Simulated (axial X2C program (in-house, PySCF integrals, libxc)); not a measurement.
# All-electron X2C curves of IAl⁺

Aim: find the lowest determinant of IAl⁺, scan the bond at several levels and fit the constants, once spin-free and once with spin–orbit coupling.

The runs use an in-house X2C program for linear molecules on PySCF integrals; all-electron X2C, I dyall-v3z, Al dyall-v3z.

All values are calculated.

**1. Input**

task.json reads:

```json
{
 "zs": [
  53,
  13
 ],
 "q": 1,
 "bas": [
  "dyall-v3z",
  "dyall-v3z"
 ],
 "levels": [
  "PBE0",
  "HF",
  "r2SCAN",
  "TPSS"
 ],
 "cc": false,
 "r0": 2.59,
 "npts": 10,
 "nst": 2,
 "ntry": 6
}
```

Keys: zs atomic numbers; q charge; bas basis sets; levels methods (HF also brings MP2); cc coupled cluster on or off; r0 starting distance in Å; npts points asked for on the curve; nst determinants followed; ntry starts of the search.

Run with:

```console
$ python so2c.py task.json out
```

Spin-free means the one-electron spin-free X2C Hamiltonian; two-component (2c) means X2C with spin–orbit coupling and atomic mean-field two-electron Coulomb and Gaunt terms. Basis: I dyall-v3z contracted to [11s12p8d1f], Al dyall-v3z contracted to [8s8p2d1f]; Gaussian nuclei, density fitting. Masses: I 126.904 u, Al 26.982 u.

Notation: σ, π±, δ± give the projection m of an orbital's angular momentum (0, ±1, ±2), α and β its spin, Λ and M_S the sums; ω is the projection of a spinor's total angular momentum and Ω the sum. Logs are in hartree.

The results follow Hamiltonian by Hamiltonian and level by level.

**2. State search with PBE0**

PBE0 moves the distance from 2.590 Å to 2.438 Å and compares determinants there.

Spin-free determinants:

| ΔE (eV) | state | open shells |
| --- | --- | --- |
| 0.00 | M_S = 1/2, Λ = 0 | beyond closed shells: σα |
| 1.63 | M_S = 1/2, Λ = 1 | beyond closed shells: π+α, π+β, π-α |
| 3.88 | M_S = 1/2, Λ = 1 | beyond closed shells: π+α |
| 4.15 | M_S = 3/2, Λ = 2 | beyond closed shells: σα, 2 × π+α, π+β, π-α |
| 4.15 | M_S = 3/2, Λ = 0 | beyond closed shells: σα, π+α, π+β, 2 × π-α |
| 4.30 | M_S = 1/2, Λ = 2 | beyond closed shells: σα, 2 × π+α, π+β, π-β |
| 4.98 | M_S = 1/2, Λ = 2 | beyond closed shells: σα, π+α, 2 × π+β, π-α |

Two-component determinants:

```
ΔE (eV)    state                                  open shells
   0.00  Ω = 1/2                excess of +ω over −ω: ω = 1/2
   1.36  Ω = 3/2                excess of +ω over −ω: ω = 3/2
   3.78  Ω = 3/2                excess of +ω over −ω: ω = 3/2
   3.90  Ω = 7/2   excess of +ω over −ω: ω = 1/2, 2 × ω = 3/2
   4.63  Ω = 1/2  excess of +ω over −ω: 2 × ω = -1/2, ω = 3/2
   4.65  Ω = 5/2   excess of +ω over −ω: 2 × ω = 1/2, ω = 3/2
   4.66  Ω = 5/2   excess of +ω over −ω: 2 × ω = 1/2, ω = 3/2
```

**3. PBE0, spin-free**

State followed: M_S = 1/2, Λ = 0 (beyond closed shells: σα). The scan is laid around 2.438 Å, a first estimate of the minimum, and this SCF restarts from the orbitals of the search.

The SCF at the reference distance of 2.438 Å:

```text
spin-free X2C-1e  PBE0
basis functions 143  fitting functions 833  grid points 5080
iter        total energy     max residual
   1      -7357.844618755     1.90e-05
   2      -7357.844618752     2.80e-05
   3      -7357.844618766     4.03e-06
   4      -7357.844618767     1.77e-06
converged
one-electron -10375.56389246  Coulomb 3069.43545074  exact exchange -49.57191331  xc functional -151.69434508  nuclear repulsion 149.55008135
```

Along the bond, energies from the lowest point:

```csv
R (Å),E (eV),μ (D),HOMO (eV),LUMO (eV),iterations
2.121,0.7325,5.55,-13.40,-9.98,10
2.219,0.2711,6.09,-13.50,-10.17,10
2.292,0.0880,6.49,-13.56,-10.31,10
2.365,0.0067,6.87,-13.62,-10.44,10
2.438,0.0000,7.25,-13.60,-10.55,4
2.523,0.0574,7.65,-13.41,-10.67,10
2.609,0.1604,8.03,-13.25,-10.77,10
2.718,0.3252,8.46,-13.06,-10.85,10
2.853,0.5363,8.94,-12.87,-10.89,11
3.047,0.8007,9.60,-12.64,-10.84,11
```

Dipoles are positive if Al is the positive end and refer to the centre of mass.

Outer orbitals at the reference distance:

| symmetry | occupied | ε (eV) | atomic character |
| --- | --- | --- | --- |
| σα | yes | -25.35 | 78% I s, 9% Al p, 6% Al s |
| σβ | yes | -24.99 | 78% I s, 9% Al p, 6% Al s |
| σα | yes | -17.09 | 47% Al s, 45% I p, 5% I s |
| σβ | yes | -16.28 | 51% I p, 38% Al s, 6% I s |
| π-α | yes | -13.70 | 85% I p, 9% Al p, 5% Al d |
| π+α | yes | -13.70 | 85% I p, 9% Al p, 5% Al d |
| σα | yes | -13.66 | 34% Al p, 32% Al s, 31% I p |
| π+β | yes | -13.60 | 86% I p, 8% Al p, 5% Al d |
| π-β | yes | -13.60 | 86% I p, 8% Al p, 5% Al d |
| σβ | no | -10.55 | 44% Al s, 26% Al p, 25% I p |
| π-α | no | -7.95 | 85% Al p, 8% I p, 4% I d |
| π+α | no | -7.95 | 85% Al p, 8% I p, 4% I d |
| π+β | no | -7.20 | 85% Al p, 8% I p, 6% I d |

PBE0 fields in the half plane through the axis: z from -2.4 to 4.8 Å across, distance from the axis 0.15 to 2.25 Å upwards; I lies at z = 0 and Al at z = 2.438 Å; the ELF is damped to zero where the density is low.

log10 density (e/bohr³). Ten even steps from '0' (-4.76 ) to '9' (1.84 ):
```
0011222222222222222111000
0112233333333322222221110
0122334444433333333322211
1123344454444444443332221
1233445555554444444433221
1234455666555544554443322
1234556777655556665444322
2234556898655557876544322
```

ELF. Ten even steps from '0' (0.00 ) to '9' (1.00 ):
```
0000012333211000001000000
0000134555432111235542000
0001457777654323578987300
0013578888765444689999830
0024677767776653369999971
0025775222467730004999994
0135752575247603750699996
0135634676437508482399997
```

Re = 2.408 Å, ωe = 373 cm⁻¹, ωexe = 2.26 cm⁻¹, Be = 0.1306 cm⁻¹, De = 1.34 eV, μ = 7.10 D.

**4. HF, spin-free**

Output at 2.438 Å:

```text
spin-free X2C-1e  HF
basis functions 143  fitting functions 833  grid points 5080
iter        total energy     max residual
   1      -7354.866013611     2.38e-01
   2      -7354.889522013     5.35e-03
   3      -7354.890490033     3.45e-03
   4      -7354.890683215     2.08e-03
   5      -7354.890745491     1.23e-03
   6      -7354.890773109     3.60e-04
   7      -7354.890777342     1.46e-04
   8      -7354.890778915     9.66e-05
   9      -7354.890779467     2.86e-05
  10      -7354.890779548     7.36e-06
  11      -7354.890779555     4.62e-06
  12      -7354.890779558     1.85e-06
  13      -7354.890779558     3.88e-07
converged
one-electron -10374.74789542  Coulomb 3068.68250968  exact exchange -198.37547517  xc functional 0.00000000  nuclear repulsion 149.55008135
```

Re = 2.407 Å, ωe = 375 cm⁻¹, ωexe = 3.97 cm⁻¹, Be = 0.1308 cm⁻¹, De = 0.596 eV, μ = 7.84 D.

**5. r2SCAN, spin-free**

Output at 2.438 Å:

```text
spin-free X2C-1e  r2SCAN
basis functions 143  fitting functions 833  grid points 5080
iter        total energy     max residual
   1      -7358.287110753     2.18e-01
   2      -7358.289983477     2.65e-03
   3      -7358.289947607     2.61e-03
   4      -7358.290039638     1.05e-03
   5      -7358.290045937     8.44e-04
   6      -7358.290065933     4.36e-05
   7      -7358.290066011     2.07e-05
   8      -7358.290066026     4.55e-06
   9      -7358.290066027     1.04e-06
converged
one-electron -10375.20889771  Coulomb 3069.08959285  exact exchange 0.00000000  xc functional -201.72084251  nuclear repulsion 149.55008135
```

Re = 2.403 Å, ωe = 385 cm⁻¹, ωexe = 2 cm⁻¹, Be = 0.1312 cm⁻¹, De = 1.57 eV, μ = 7.08 D.

**6. TPSS, spin-free**

The SCF at the reference distance of 2.438 Å:

```text
spin-free X2C-1e  TPSS
basis functions 143  fitting functions 833  grid points 5080
iter        total energy     max residual
   1      -7358.014994299     1.41e-01
   2      -7358.016312198     4.86e-03
   3      -7358.014718089     8.85e-03
   4      -7358.016385008     4.34e-03
   5      -7358.016775026     4.89e-04
   6      -7358.016779574     5.08e-05
   7      -7358.016779662     1.73e-05
   8      -7358.016779673     7.57e-06
   9      -7358.016779677     6.32e-07
  10      -7358.016779677     1.45e-07
converged
one-electron -10374.82410166  Coulomb 3068.67039978  exact exchange 0.00000000  xc functional -201.41315914  nuclear repulsion 149.55008135
```

Re = 2.420 Å, ωe = 369 cm⁻¹, ωexe = 1.96 cm⁻¹, Be = 0.1294 cm⁻¹, De = 1.50 eV, μ = 6.93 D.

**7. Correlated methods, spin-free**

Correlated methods: 9 electrons correlated (frozen shells, counted by type: I 4 s, 3 p, 2 d; Al 2 s, 1 p), 159 virtual spinors in MP2.

MP2: Re = 2.396 Å, ωe = 409 cm⁻¹, Be = 0.1319 cm⁻¹, De = 1.19 eV.

**8. A higher determinant, spin-free**

State: M_S = 1/2, Λ = 1 (beyond closed shells: π+α, π+β, π-α).

Output at the reference distance:

```text
spin-free X2C-1e  PBE0
basis functions 143  fitting functions 833  grid points 5080
iter        total energy     max residual
   1      -7357.784725728     2.80e-05
   2      -7357.784725736     1.61e-05
   3      -7357.784725741     3.44e-06
   4      -7357.784725742     1.62e-06
converged
one-electron -10373.11989398  Coulomb 3067.04706510  exact exchange -49.57220601  xc functional -151.68977220  nuclear repulsion 149.55008135
```

```csv
R (Å),E above the lowest PBE0 point (eV)
2.121,3.902
2.219,2.936
2.292,2.390
2.365,1.963
2.438,1.630
2.523,1.335
2.609,1.119
2.718,0.930
2.853,0.797
```

No constants are quoted: the lowest point is the long end of the scan.

**9. The spin-free curves together**

Energy (eV) of the followed determinant, spin-free, from each level's lowest point:

```csv
R (Å),PBE0,HF,MP2,r2SCAN,TPSS
2.121,0.732,0.753,0.753,0.730,0.782
2.219,0.271,0.276,0.268,0.265,0.304
2.292,0.088,0.088,0.079,0.081,0.109
2.365,0.007,0.006,0.000,0.002,0.016
2.438,0.000,0.000,0.004,0.000,0.000
2.523,0.057,0.057,0.086,0.066,0.049
2.609,0.160,0.151,0.222,0.180,0.148
2.718,0.325,0.282,0.433,0.364,0.314
2.853,0.536,0.416,0.671,0.606,0.537
3.047,0.801,0.539,0.899,0.917,0.833
```

**10. PBE0, 2c**

State followed: Ω = 1/2 (excess of +ω over −ω: ω = 1/2). The scan is laid around 2.438 Å, a first estimate of the minimum, and this SCF restarts from the orbitals of the search.

Output at 2.438 Å:

```text
two-component X2C + atomic mean field  PBE0
basis functions 143  fitting functions 833  grid points 5080
iter        total energy     max residual
   1      -7354.842389914     8.00e-06
   2      -7354.842389916     5.79e-06
converged
one-electron -10366.59911755  Coulomb 3067.71687025  exact exchange -49.54296047  xc functional -151.61161935  nuclear repulsion 149.55008135  atomic mean-field constant -4.35564414
```

Along the bond, energies from the lowest point:

```csv
R (Å),E (eV),μ (D),HOMO (eV),LUMO (eV),iterations
2.121,0.7696,5.48,-13.33,-9.96,10
2.219,0.2997,6.00,-13.41,-10.15,10
2.292,0.1088,6.38,-13.44,-10.28,10
2.365,0.0181,6.74,-13.45,-10.40,10
2.438,0.0000,7.07,-13.33,-10.51,2
2.523,0.0406,7.42,-13.16,-10.61,11
2.609,0.1219,7.72,-13.03,-10.69,12
2.718,0.2505,8.02,-12.90,-10.76,12
2.853,0.4048,8.30,-12.82,-10.77,13
3.047,0.5765,8.74,-12.63,-10.67,13
```

Dipoles are positive if Al is the positive end and refer to the centre of mass.

Outer spinors at the reference distance:

```csv
ω,occupied,ε (eV),atomic character,λ mixture
1/2,yes,-25.37,"78% I s, 9% Al p, 6% Al s",100% σ
-1/2,yes,-25.04,"78% I s, 9% Al p, 6% Al s",100% σ
1/2,yes,-17.10,"47% I p, 44% Al s, 5% I s","99% σ, 1% π"
-1/2,yes,-16.36,"53% I p, 35% Al s, 6% I s","97% σ, 3% π"
1/2,yes,-14.13,"70% I p, 12% Al s, 12% Al p","74% π, 26% σ"
-1/2,yes,-14.04,"82% I p, 7% Al p, 4% Al d","95% π, 5% σ"
1/2,yes,-13.44,"46% I p, 29% Al p, 22% Al s","74% σ, 26% π"
3/2,yes,-13.41,"84% I p, 10% Al p, 5% Al d",100% π
-3/2,yes,-13.33,"84% I p, 9% Al p, 5% Al d",100% π
-1/2,no,-10.51,"42% Al s, 26% I p, 26% Al p","98% σ, 2% π"
-1/2,no,-7.93,"86% Al p, 7% I p, 5% I d",100% π
3/2,no,-7.87,"84% Al p, 8% I p, 5% I d",100% π
1/2,no,-7.24,"86% Al p, 7% I p, 6% I d",100% π
```

PBE0 fields in the half plane through the axis: z from -2.4 to 4.8 Å across, distance from the axis 0.15 to 2.25 Å upwards; I lies at z = 0 and Al at z = 2.438 Å; the ELF is damped to zero where the density is low.

log10 density (e/bohr³). Ten even steps from '0' (-4.75 ) to '9' (1.84 ):
```
0011222222222222222111000
0112233333333322222221110
0122334444433333333322211
1123344444444444443332211
1223445555554444444433221
1234455666555444554443322
1234556777655556665444322
2234556898655557876544322
```

ELF. Ten even steps from '0' (0.00 ) to '9' (1.00 ):
```
0000012233211000001000000
0000134555432111245542000
0001356777654223578987300
0013578888765444689999830
0024677766776653369999971
0025775222467730004999994
0135752575247603750699996
0136634676437508482399997
```

Re = 2.423 Å, ωe = 351 cm⁻¹, ωexe = 3.07 cm⁻¹, Be = 0.129 cm⁻¹, De = 1.12 eV, μ = 7.01 D.

**11. HF, 2c**

Output at 2.438 Å:

```text
two-component X2C + atomic mean field  HF
basis functions 143  fitting functions 833  grid points 5080
iter        total energy     max residual
   1      -7351.859651976     2.38e-01
   2      -7351.883153774     5.27e-03
   3      -7351.884150277     3.45e-03
   4      -7351.884358548     2.09e-03
   5      -7351.884429333     1.26e-03
   6      -7351.884462985     3.68e-04
   7      -7351.884468683     1.54e-04
   8      -7351.884471181     1.13e-04
   9      -7351.884472448     4.17e-05
  10      -7351.884472752     1.81e-05
  11      -7351.884472808     8.80e-06
  12      -7351.884472820     3.55e-06
  13      -7351.884472822     1.61e-06
converged
one-electron -10365.77013360  Coulomb 3066.95061543  exact exchange -198.25939186  xc functional 0.00000000  nuclear repulsion 149.55008135  atomic mean-field constant -4.35564414
```

No constants are quoted: the solution changes its character somewhere along the scan, so the fit is set aside.

**12. r2SCAN, 2c**

The SCF at the reference distance of 2.438 Å:

```text
two-component X2C + atomic mean field  r2SCAN
basis functions 143  fitting functions 833  grid points 5080
iter        total energy     max residual
   1      -7355.276711272     2.17e-01
   2      -7355.279825067     2.61e-03
   3      -7355.279845580     2.30e-03
   4      -7355.279895264     5.61e-04
   5      -7355.279889101     6.84e-04
   6      -7355.279903014     4.40e-05
   7      -7355.279903086     2.20e-05
   8      -7355.279903104     4.44e-06
   9      -7355.279903105     9.79e-07
converged
one-electron -10366.25295187  Coulomb 3067.38002273  exact exchange 0.00000000  xc functional -201.60141117  nuclear repulsion 149.55008135  atomic mean-field constant -4.35564414
```

Re = 2.412 Å, ωe = 373 cm⁻¹, ωexe = 2.28 cm⁻¹, Be = 0.1302 cm⁻¹, De = 1.47 eV, μ = 7.02 D.

**13. TPSS, 2c**

The SCF at the reference distance of 2.438 Å:

```text
two-component X2C + atomic mean field  TPSS
basis functions 143  fitting functions 833  grid points 5080
iter        total energy     max residual
   1      -7355.009476830     1.40e-01
   2      -7355.010900396     4.83e-03
   3      -7355.009581596     7.73e-03
   4      -7355.010876574     4.28e-03
   5      -7355.011283695     4.93e-04
   6      -7355.011288480     4.91e-05
   7      -7355.011288565     1.99e-05
   8      -7355.011288580     6.98e-06
   9      -7355.011288582     6.41e-07
  10      -7355.011288582     1.68e-07
converged
one-electron -10365.87128220  Coulomb 3066.96398819  exact exchange 0.00000000  xc functional -201.29843178  nuclear repulsion 149.55008135  atomic mean-field constant -4.35564414
```

Re = 2.432 Å, ωe = 353 cm⁻¹, ωexe = 2.43 cm⁻¹, Be = 0.1281 cm⁻¹, De = 1.31 eV, μ = 6.86 D.

**14. Correlated methods, 2c**

Correlated methods: 9 electrons correlated (frozen shells, counted by type: I 4 s, 3 p, 2 d; Al 2 s, 1 p), 159 virtual spinors in MP2.

MP2: No constants are quoted: the reference changes its character somewhere along the scan, so the fit is set aside.

**15. A higher determinant, 2c**

State: Ω = 3/2 (excess of +ω over −ω: ω = 3/2).

Output at the reference distance:

```text
two-component X2C + atomic mean field  PBE0
basis functions 143  fitting functions 833  grid points 5080
iter        total energy     max residual
   1      -7354.792287242     1.65e-05
   2      -7354.792287248     1.25e-05
   3      -7354.792287250     2.09e-06
   4      -7354.792287251     8.12e-07
converged
one-electron -10364.35862956  Coulomb 3065.52575178  exact exchange -49.54417836  xc functional -151.60966831  nuclear repulsion 149.55008135  atomic mean-field constant -4.35564414
```

```csv
R (Å),E above the lowest PBE0 point (eV)
2.121,3.641
2.219,2.673
2.292,2.126
2.365,1.697
2.438,1.363
2.523,1.067
2.609,0.850
2.718,0.659
2.853,0.524
```

No constants are quoted: the lowest point is the long end of the scan.

**16. The 2c curves together**

Energy (eV) of the followed determinant, 2c, from each level's lowest point:

```csv
R (Å),PBE0,HF (jumps),MP2 (its reference jumps),r2SCAN,TPSS
2.121,0.770,0.786,0.775,0.757,0.814
2.219,0.300,0.301,0.284,0.285,0.328
2.292,0.109,0.106,0.089,0.096,0.126
2.365,0.018,0.016,0.003,0.010,0.026
2.438,0.000,0.000,0.000,0.000,0.000
2.523,0.041,0.040,0.071,0.055,0.036
2.609,0.122,0.107,0.193,0.156,0.118
2.718,0.251,0.186,0.369,0.320,0.258
2.853,0.405,0.233,0.522,0.532,0.439
3.047,0.577,0.239,0.612,0.801,0.666
```

The whole job took 2.1 min on 1 thread of Arm Neoverse N1, shared host; peak memory 0.32 GiB.

**17. What came out**

Lowest determinant that the search found at its distance, spin-free: M_S = 1/2, Λ = 0 (beyond closed shells: σα).

Lowest determinant that the search found at its distance, 2c: Ω = 1/2 (excess of +ω over −ω: ω = 1/2).

| Hamiltonian | level | Re (Å) | ωe (cm⁻¹) | De (eV) | μ (D) |
| --- | --- | --- | --- | --- | --- |
| spin-free | PBE0 | 2.408 | 373 | 1.34 | 7.10 |
| spin-free | HF | 2.407 | 375 | 0.596 | 7.84 |
| spin-free | MP2 | 2.396 | 409 | 1.19 | n/a |
| spin-free | r2SCAN | 2.403 | 385 | 1.57 | 7.08 |
| spin-free | TPSS | 2.420 | 369 | 1.50 | 6.93 |
| 2c | PBE0 | 2.423 | 351 | 1.12 | 7.01 |
| 2c | r2SCAN | 2.412 | 373 | 1.47 | 7.02 |
| 2c | TPSS | 2.432 | 353 | 1.31 | 6.86 |

Dipoles are positive if Al is the positive end and refer to the centre of mass. No constants: 2c HF (the solution changes its character somewhere along the scan, so the fit is set aside); 2c MP2 (the reference changes its character somewhere along the scan, so the fit is set aside).

Time per point (s) on 1 thread of Arm Neoverse N1, shared host (2c runs); the times are rough: PBE0 0.86, r2SCAN 0.85, TPSS 0.85.

At PBE0, going from spin-free to two-component changes Re by +15 mÅ, ωe by -5.8 %, so spin–orbit coupling matters for this bond. De moves by -0.23 eV; both De rest on single-determinant atoms, which can miss part of an open shell's spin–orbit lowering.

De refers to I + Al+, each in the lowest determinant found, which need not be this curve's own limit. The state is a single determinant with fixed occupations, the lowest that a limited PBE0 search found. De is counted from the lowest determinant-based energies of the atoms at the same level, without counterpoise correction. Density functionals use the spin component along the axis (collinear). The meta-GGAs lack a current-density term, which matters for open shells with orbital currents, atoms included.
